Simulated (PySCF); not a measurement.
# Ways to converge the SCF of H2

Aim: find out which solver settings change the answer for H2.

The runs use PySCF 2.14.0; each script names its method and basis.

2 further runs of the same task are left out: 2 that didn't finish.

### 1 The system as given

H2: 2 atoms, charge 0, spin multiplicity 1.

Bond lengths: H1–H2 0.736 Å.

### 2 The base run

Input file input.py:

```python
from pyscf import gto, dft

mol = gto.M(
    atom='H 0 0 0; H 0 0 0.736',
    basis='lanl2dz',
    charge=0,
    spin=0,
    symmetry=True,
    verbose=3,
)
mf = dft.RKS(mol, xc='m062x')
mf.kernel()
g = mf.nuc_grad_method()
g.grid_response = True
g.kernel()
mf.dip_moment()
print('orbital energies (hartree):', mf.mo_energy[..., max(0, mol.nelec[1]-3):mol.nelec[0]+3].round(4))
```

The run is started by

```sh
> OMP_NUM_THREADS=1 python input.py
```

The log of this run is left out.

Base result: E(SCF) = -1.162944 Eh, μ = 0.00 D, gradient on the second atom -0.0014 Eh/bohr.

The bond length is a typed value, not an optimised one.

### 3 Convergence threshold 1e-05 hartree

Variant 1 changes convergence threshold: default → 1e-05 hartree.

input.py, as its differences from that of step 2:

```diff
@@ -11,2 +11,3 @@
 mf = dft.RKS(mol, xc='m062x')
+mf.conv_tol = 1e-05
 mf.kernel()
```

The run is started by

```sh
> OMP_NUM_THREADS=1 python input.py
```

Output:

```text
converged SCF energy = -1.16294425881698

WARN: Unable to to identify input symmetry using original axes.
Different symmetry axes will be used.

--------------- SymAdaptedRKS gradients ---------------
         x                y                z
0 H     0.0000000000     0.0000000000     0.0013526324
1 H     0.0000000000     0.0000000000    -0.0013526324
----------------------------------------------
Dipole moment(X, Y, Z, Debye):  0.00000,  0.00000,  0.00000
orbital energies (hartree): [-0.4951  0.1837  0.7028  1.5041]
```

It took 1.2 s on 1 thread of Arm Neoverse N1, shared host.

Outcome: E(SCF) = -1.162944 Eh (no change), μ = 0.00 D, gradient on the second atom -0.0014 Eh/bohr.

### 4 Point-group symmetry off

Variant 2 changes point-group symmetry: on → off.

input.py, as its differences from that of step 2:

```diff
@@ -7,3 +7,2 @@
     spin=0,
-    symmetry=True,
     verbose=3,
```

The run is started by

```sh
> OMP_NUM_THREADS=1 python input.py
```

Output:

```text
converged SCF energy = -1.16294425881698
--------------- RKS gradients ---------------
         x                y                z
0 H    -0.0000000000     0.0000000000     0.0013526413
1 H     0.0000000000    -0.0000000000    -0.0013526413
----------------------------------------------
Dipole moment(X, Y, Z, Debye):  0.00000,  0.00000, -0.00000
orbital energies (hartree): [-0.4951  0.1837  0.7028  1.5041]
```

Run time: 1.2 s. Hardware: 1 thread of Arm Neoverse N1, shared host.

Outcome: E(SCF) = -1.162944 Eh (no change), μ = 0.00 D, gradient on the second atom -0.0014 Eh/bohr.

### 5 Smearing width 0.01 hartree

Variant 3 changes smearing width: none → 0.01 hartree; step after the SCF: gradient → none.

input.py, as its differences from that of step 2:

```diff
@@ -1,2 +1,2 @@
-from pyscf import gto, dft
+from pyscf import gto, dft, scf
 
@@ -11,6 +11,4 @@
 mf = dft.RKS(mol, xc='m062x')
+mf = scf.addons.smearing_(mf, sigma=0.01, method='fermi')
 mf.kernel()
-g = mf.nuc_grad_method()
-g.grid_response = True
-g.kernel()
 mf.dip_moment()
```

The run is started by

```sh
> OMP_NUM_THREADS=1 python input.py
```

Output:

```text
converged SCF energy = -1.16294425881698
Dipole moment(X, Y, Z, Debye):  0.00000,  0.00000, -0.00000
orbital energies (hartree): [-0.4951  0.1837  0.7028  1.5041]
```

Run time: 1.1 s. Hardware: 1 thread of Arm Neoverse N1, shared host.

This run: E(SCF) = -1.162944 Eh (no change), μ = 0.00 D.

The energy is that at the smeared occupations, without the entropy term.

### 6 Comparison

```
                                run  E(SCF) (hartree)  from base (eV)  gap (eV)
                               base         -1.162944               0     18.47
convergence threshold 1e-05 hartree         -1.162944          0.0000     18.47
           point-group symmetry off         -1.162944          0.0000     18.47
        smearing width 0.01 hartree         -1.162944          0.0000       n/a
```

Wall time on 1 thread of Arm Neoverse N1, shared host, start-up included: base 1.3 s; convergence threshold 1e-05 hartree 1.2 s; point-group symmetry off 1.2 s; smearing width 0.01 hartree 1.1 s.

What this shows: The SCF energy stays the same, to the digits that matter, with convergence threshold 1e-05 hartree or point-group symmetry off or smearing width 0.01 hartree.
